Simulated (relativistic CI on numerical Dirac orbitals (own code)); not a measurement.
# Ds XXX (Ds²⁹⁺): levels and lines, part 2 of 2

Aim: the low levels of Ds²⁹⁺, their labels and the strongest lines; runs with one setting changed show what the result hangs on.

Calculated with an in-house relativistic CI code, version 4; Dirac-Coulomb-Breit CI, KLI orbitals optimised for each configuration. Earlier steps stand in the parts before.

## Step 3: Correlation estimate p86

Settings, as recorded:

```ini
atom Ds  Z=110  charge=29  electrons=81
nucleus A=282  rms_radius_fm=6.0522
hamiltonian dirac-coulomb  breit=on  qed=on  c_scale=1
orbitals kli  potential=per-configuration
slater_scale 1
correlation p86
mixing on
configurations
  [Xe] 4f14 5d10 5f 6s2
  [Xe] 4f14 5d10 5f2 6s
  [Xe] 4f14 5d10 5f 6s 6p
  [Xe] 4f14 5d10 6s2 6p
  [Xe] 4f14 5d10 5g 6s2
  [Xe] 4f14 5d10 5f 6s 6d
  [Xe] 4f14 5d9 5f2 6s2
  [Xe] 4f14 5d10 5f2 5g
  [Xe] 4f14 5d10 6s 6p2
  [Xe] 4f14 5d10 5f2 6d
  [Xe] 4f14 5d10 5f 6s 6f
  [Xe] 4f14 5d10 5f 5g 6s
  [Xe] 4f14 5d10 6s2 6d
  [Xe] 4f14 5d10 5f 5g 6p
  [Xe] 4f14 5d10 5f 6p 6d
  [Xe] 4f14 5d10 5f 6s 6g
  [Xe] 4f14 5d9 5f 5g 6s2
  [Kr] 4d10 4f14 5s2 5p5 5d10 5f2 6s2
  [Xe] 4f14 5d10 5f 6s 7s
  [Xe] 4f14 5d10 6s2 7s
  [Xe] 4f14 5d10 5f2 6g
  [Xe] 4f14 5d10 5g2 6s
  [Xe] 4f14 5d10 6s 6p 6f
  [Xe] 4f14 5d10 5f3
  [Xe] 4f14 5d9 5f4
  [Xe] 4f14 5d10 5f2 6p
  [Xe] 4f14 5d9 5f3 6p
  [Xe] 4f14 5d10 5f 6p2
  [Xe] 4f14 5d10 6p3
  [Xe] 4f14 5d10 5g 6p2
  [Xe] 4f14 5d9 5f2 6p2
  [Xe] 4f14 5d10 5g 6s 6p
  [Xe] 4f14 5d10 5g 6p 6d
  [Xe] 4f14 5d10 6s 6p 6d
  [Xe] 4f14 5d10 6p2 6d
  [Xe] 4f14 5d10 6p 6d2
end
```

Main fields:

```text
{
  "status": "converged",
  "levels [i, E_cm, J2, conf, term, w_term, w_jj]": [
    [0, 0, 9, "5p6 5d10 5f3", "4I*", 0.6399, 0.9596],
    [1, 28634.98, 3, "5p6 5d10 5f3", "2D*", 0.4052, 0.9566],
    [2, 46416.687, 5, "5p6 5d10 5f3", "4G*", 0.4586, 0.9257],
    [3, 52152.113, 11, "5p6 5d10 5f3", "4I*", 0.8853, 0.9824],
    [4, 68293.272, 9, "5p6 5d10 5f3", "2G*", 0.353, 0.9526],
    [5, 75462.786, 7, "5p6 5d10 5f2 6s", "4H", 0.8364, 0.9801],
    [6, 76839.676, 13, "5p6 5d10 5f3", "4I*", 0.4597, 0.8701],
    [7, 78139.277, 5, "5p6 5d10 5f3", "4F*", 0.6448, 0.9775],
    [8, 78418.501, 3, "5p6 5d10 5f3", "4S*", 0.3976, 0.9761],
    [9, 80169.381, 7, "5p6 5d10 5f3", "2G*", 0.5299, 0.9855],
    [10, 84666.071, 9, "5p6 5d10 5f2 6s", "4H", 0.4722, 0.9603],
    [11, 91831.623, 15, "5p6 5d10 5f3", "2K*", 0.4386, 0.887],
    "... 388 more rows left out ..."
  ],
  "n_levels_all": 6598,
  "total_energy [Ha]": -44577.702844,
  "configurations [conf, odd, states, E_av_cm, breit_Ha, qed_Ha, corr_Ha]": [
    ["5p6 5d10 5f 6s2", 1, 14, 249773, 74.04, 53.24, -6.491],
    ["5p6 5d10 5f2 6s", 0, 182, 181937, 74.01, 53.21, -6.517],
    ["5p6 5d10 5f 6s 6p", 0, 168, 1.02578e+06, 74.04, 53.22, -6.478],
    ["5p6 5d10 6s2 6p", 1, 6, 1.09705e+06, 74.07, 53.25, -6.458],
    ["5p6 5d10 6s2 5g", 0, 18, 1.90492e+06, 74.03, 53.24, -6.485],
    ["5p6 5d10 5f 6s 6d", 1, 280, 1.88375e+06, 74.02, 53.22, -6.466],
    ["5p6 5d9 5f2 6s2", 0, 910, 1.96046e+06, 74.02, 53.24, -6.486],
    ["5p6 5d10 5f2 5g", 0, 1638, 1.7748e+06, 73.97, 53.19, -6.54],
    ["5p6 5d10 6s 6p2", 0, 30, 1.8931e+06, 74.07, 53.23, -6.449],
    ["5p6 5d10 5f2 6d", 0, 910, 1.81741e+06, 73.99, 53.19, -6.49],
    ["5p6 5d10 5f 6s 6f", 0, 392, 2.64637e+06, 74.01, 53.22, -6.458],
    ["5p6 5d10 5f 6s 5g", 1, 504, 1.82849e+06, 74, 53.22, -6.51],
    ["5p6 5d10 6s2 6d", 0, 10, 1.97345e+06, 74.06, 53.25, -6.446],
    ["5p6 5d10 5f 5g 6p", 0, 1512, 2.62498e+06, 74, 53.2, -6.496],
    "... 22 more rows left out ..."
  ]
}
```

Wall time 15 s (1 thread of AMD EPYC 7R43 (Zen 3), shared host).

Shifts of the excitation energies against the main run, counted from its lowest level (cm⁻¹):

```
                      level  main run    shift
       5f3 [5f5/2^3] J=3/2°     28623    +12.4
       5f3 [5f5/2^3] J=5/2°     46376    +40.7
                5f3 4I°11/2     52154     -1.9
 5f3 [5f5/2^2 5f7/2] J=9/2°     68292     +1.4
               5f2 6s 4H7/2     68537  +6926.1
5f3 [5f5/2^2 5f7/2] J=13/2°     76839     +0.4
  5f2 6s [5f5/2^2 6s] J=9/2     77739  +6927.4
 5f3 [5f5/2^2 5f7/2] J=5/2°     78137     +2.6
 5f3 [5f5/2^2 5f7/2] J=3/2°     78408    +10.8
 5f3 [5f5/2^2 5f7/2] J=7/2°     80167     +2.4
               5f2 6s 4F3/2     85421  +6930.8
5f3 [5f5/2^2 5f7/2] J=15/2°     91834     -2.7
```

## Step 4: Without the Breit term

Settings: those of step 3 with these lines changed.

```diff
@@ -2,6 +2,6 @@
 nucleus A=282  rms_radius_fm=6.0522
-hamiltonian dirac-coulomb  breit=on  qed=on  c_scale=1
+hamiltonian dirac-coulomb  breit=off  qed=on  c_scale=1
 orbitals kli  potential=per-configuration
 slater_scale 1
-correlation p86
+correlation none
 mixing on
```

Main fields:

```text
{
  "status": "converged",
  "levels [i, E_cm, J2, conf, term, w_term, w_jj]": [
    [0, 0, 9, "5p6 5d10 5f3", "4I*", 0.6355, 0.9614],
    [1, 28301.813, 3, "5p6 5d10 5f3", "2D*", 0.4079, 0.9586],
    [2, 46095.196, 5, "5p6 5d10 5f3", "4G*", 0.4539, 0.9294],
    [3, 53941.669, 11, "5p6 5d10 5f3", "4I*", 0.8834, 0.9831],
    [4, 62958.395, 7, "5p6 5d10 5f2 6s", "4H", 0.8346, 0.9807],
    [5, 69917.194, 9, "5p6 5d10 5f3", "2G*", 0.3529, 0.9547],
    [6, 72265.153, 9, "5p6 5d10 5f2 6s", "4H", 0.4669, 0.9623],
    [7, 79078.923, 13, "5p6 5d10 5f3", "2K*", 0.4664, 0.8782],
    [8, 79566.199, 5, "5p6 5d10 5f3", "4F*", 0.6449, 0.9789],
    [9, 79738.989, 3, "5p6 5d10 5f2 6s", "4F", 0.7501, 0.9411],
    [10, 79780.361, 3, "5p6 5d10 5f3", "4S*", 0.3934, 0.9771],
    [11, 81762.887, 7, "5p6 5d10 5f3", "2G*", 0.5306, 0.9863],
    "... 388 more rows left out ..."
  ],
  "n_levels_all": 6598,
  "total_energy [Ha]": -44645.150856,
  "configurations [conf, odd, states, E_av_cm, breit_Ha, qed_Ha, corr_Ha]": [
    ["5p6 5d10 5f 6s2", 1, 14, 226871, 74.04, 53.24, "-"],
    ["5p6 5d10 5f2 6s", 0, 182, 171442, 74.01, 53.21, "-"],
    ["5p6 5d10 5f 6s 6p", 0, 168, 1.00001e+06, 74.04, 53.22, "-"],
    ["5p6 5d10 6s2 6p", 1, 6, 1.06007e+06, 74.07, 53.25, "-"],
    ["5p6 5d10 6s2 5g", 0, 18, 1.88262e+06, 74.03, 53.24, "-"],
    ["5p6 5d10 5f 6s 6d", 1, 280, 1.85948e+06, 74.02, 53.22, "-"],
    ["5p6 5d9 5f2 6s2", 0, 910, 1.94231e+06, 74.02, 53.24, "-"],
    ["5p6 5d10 5f2 5g", 0, 1638, 1.77776e+06, 73.97, 53.19, "-"],
    ["5p6 5d10 6s 6p2", 0, 30, 1.85404e+06, 74.07, 53.23, "-"],
    ["5p6 5d10 5f2 6d", 0, 910, 1.80517e+06, 73.99, 53.19, "-"],
    ["5p6 5d10 5f 6s 6f", 0, 392, 2.62282e+06, 74.01, 53.22, "-"],
    ["5p6 5d10 5f 6s 5g", 1, 504, 1.8183e+06, 74, 53.22, "-"],
    ["5p6 5d10 6s2 6d", 0, 10, 1.93799e+06, 74.06, 53.25, "-"],
    ["5p6 5d10 5f 5g 6p", 0, 1512, 2.61172e+06, 74, 53.2, "-"],
    "... 22 more rows left out ..."
  ]
}
```

Wall time 13 s (1 thread of AMD EPYC 7R43 (Zen 3), shared host).

Shifts of the excitation energies against the main run, counted from its lowest level (cm⁻¹): (levels that can't be paired are left out)

```
                      level  main run    shift
       5f3 [5f5/2^3] J=3/2°     28623   -320.8
       5f3 [5f5/2^3] J=5/2°     46376   -280.8
                5f3 4I°11/2     52154  +1787.7
 5f3 [5f5/2^2 5f7/2] J=9/2°     68292  +1625.4
               5f2 6s 4H7/2     68537  -5578.3
  5f2 6s [5f5/2^2 6s] J=9/2     77739  -5473.5
 5f3 [5f5/2^2 5f7/2] J=5/2°     78137  +1429.5
 5f3 [5f5/2^2 5f7/2] J=3/2°     78408  +1372.6
 5f3 [5f5/2^2 5f7/2] J=7/2°     80167  +1595.9
               5f2 6s 4F3/2     85421  -5681.7
5f3 [5f5/2^2 5f7/2] J=15/2°     91834  +2434.6
```

## Step 5: Non-relativistic limit (c × 1000)

Settings: those of step 4 with these lines changed.

```diff
@@ -2,3 +2,3 @@
 nucleus A=282  rms_radius_fm=6.0522
-hamiltonian dirac-coulomb  breit=off  qed=on  c_scale=1
+hamiltonian dirac-coulomb  breit=off  qed=off  c_scale=1000
 orbitals kli  potential=per-configuration
```

Main fields:

```text
{
  "status": "converged",
  "levels [i, E_cm, J2, conf, term, w_term, w_jj]": [
    [0, 0, 9, "5p6 5d10 5f3", "4I*", 1, 0.4548],
    [1, 0.035493963, 11, "5p6 5d10 5f3", "4I*", 1, 0.7941],
    [2, 0.077436148, 13, "5p6 5d10 5f3", "4I*", 1, 0.8571],
    [3, 0.12583294, 15, "5p6 5d10 5f3", "4I*", 1, 0.6122],
    [4, 23367.57, 3, "5p6 5d10 5f3", "4S*", 1, 0.5073],
    [5, 23368.96, 3, "5p6 5d10 5f3", "4F*", 1, 0.4431],
    [6, 23368.976, 5, "5p6 5d10 5f3", "4F*", 1, 0.6071],
    [7, 23368.998, 7, "5p6 5d10 5f3", "4F*", 1, 0.6531],
    [8, 23369.027, 9, "5p6 5d10 5f3", "4F*", 1, 0.5262],
    [9, 25438.532, 9, "5p6 5d10 5f3", "2H*", 1, 0.4118],
    [10, 25438.586, 11, "5p6 5d10 5f3", "2H*", 1, 0.5204],
    [11, 33092.134, 7, "5p6 5d10 5f3", "2G*", 1, 0.5581],
    [12, 33092.164, 9, "5p6 5d10 5f3", "2G*", 1, 0.4745],
    [13, 36719.166, 5, "5p6 5d10 5f3", "4G*", 1, 0.4337],
    [14, 36719.188, 7, "5p6 5d10 5f3", "4G*", 1, 0.7468],
    [15, 36719.217, 9, "5p6 5d10 5f3", "4G*", 1, 0.7451],
    "... 384 more rows left out ..."
  ],
  "n_levels_all": 6598,
  "total_energy [Ha]": -38886.90325,
  "configurations [conf, odd, states, E_av_cm, breit_Ha, qed_Ha, corr_Ha]": [
    ["5p6 5d10 5f 6s2", 1, 14, 2.06615e+06, 0, 0, "-"],
    ["5p6 5d10 5f2 6s", 0, 182, 1.03599e+06, 0, 0, "-"],
    ["5p6 5d10 5f 6s 6p", 0, 168, 2.34535e+06, 0, 0, "-"],
    ["5p6 5d10 6s2 6p", 1, 6, 3.39444e+06, 0, 0, "-"],
    ["5p6 5d10 6s2 5g", 0, 18, 3.759e+06, 0, 0, "-"],
    ["5p6 5d10 5f 6s 6d", 1, 280, 2.90284e+06, 0, 0, "-"],
    ["5p6 5d9 5f2 6s2", 0, 910, 3.63602e+06, 0, 0, "-"],
    ["5p6 5d10 5f2 5g", 0, 1638, 1.72183e+06, 0, 0, "-"],
    ["5p6 5d10 6s 6p2", 0, 30, 3.69054e+06, 0, 0, "-"],
    ["5p6 5d10 5f2 6d", 0, 910, 1.87875e+06, 0, 0, "-"],
    ["5p6 5d10 5f 6s 6f", 0, 392, 3.60498e+06, 0, 0, "-"],
    ["5p6 5d10 5f 6s 5g", 1, 504, 2.72005e+06, 0, 0, "-"],
    ["5p6 5d10 6s2 6d", 0, 10, 3.96843e+06, 0, 0, "-"],
    ["5p6 5d10 5f 5g 6p", 0, 1512, 3.02189e+06, 0, 0, "-"],
    "... 22 more rows left out ..."
  ]
}
```

Wall time 12 s (1 thread of AMD EPYC 7R43 (Zen 3), shared host).

How the levels moved (cm⁻¹, from the main run's lowest level): (levels that can't be paired are left out)

```
                      level  main run      shift
                5f3 4I°11/2     52154   -52153.9
               5f2 6s 4H7/2     68537  +927811.3
5f3 [5f5/2^2 5f7/2] J=13/2°     76839   -76839.2
  5f2 6s [5f5/2^2 6s] J=9/2     77739  +918609.3
               5f2 6s 4F3/2     85421  +920222.2
```

## Step 6: The runs side by side

This closing draws on all 2 parts.

| run | time | mean size of shift, levels followed (cm⁻¹) | lowest level |
| --- | --- | --- | --- |
| main run | 15 s | 0 | 5f3 [5f5/2^3] J=9/2° |
| correlation estimate p86 | 15 s | 1738 | 5f3 [5f5/2^3] J=9/2° |
| without the Breit term | 13 s | 2507 | 5f3 [5f5/2^3] J=9/2° |
| non-relativistic limit (c × 1000) | 12 s | 579127 | 5f3 4I°9/2 |

## Step 7: Summary of results

| quantity | value |
| --- | --- |
| lowest level | 5f3 [5f5/2^3] J=9/2° |
| first excitation | 5f3 [5f5/2^3] J=3/2°, 28623 cm⁻¹ |
| lowest level of the other parity | 5f2 6s 4H7/2, 68537 cm⁻¹ |
| levels in the model | 6598 |
| fastest E1 line (by rate) to the lowest level among the lowest 400 of 6598 levels | 6.112 nm, from 5f2 6d [5f5/2^2 6d3/2] J=9/2 |

5f3 [5f5/2^3] J=9/2° comes out lowest; its LS label holds 64 % and its jj label 96 %; over the low levels the means are 56 and 95 %, so jj coupling describes them better. The largest mover is «non-relativistic limit (c × 1000)» (579127 cm⁻¹ on average). The computed lowest level is not of the first configuration typed, so it may not be the ion's true ground level. Low levels that differ in the count of f electrons can be misplaced by several ten thousand cm⁻¹. The first configuration was taken from a lighter ion with as many electrons. Lifetimes count radiative decay inside the model alone.
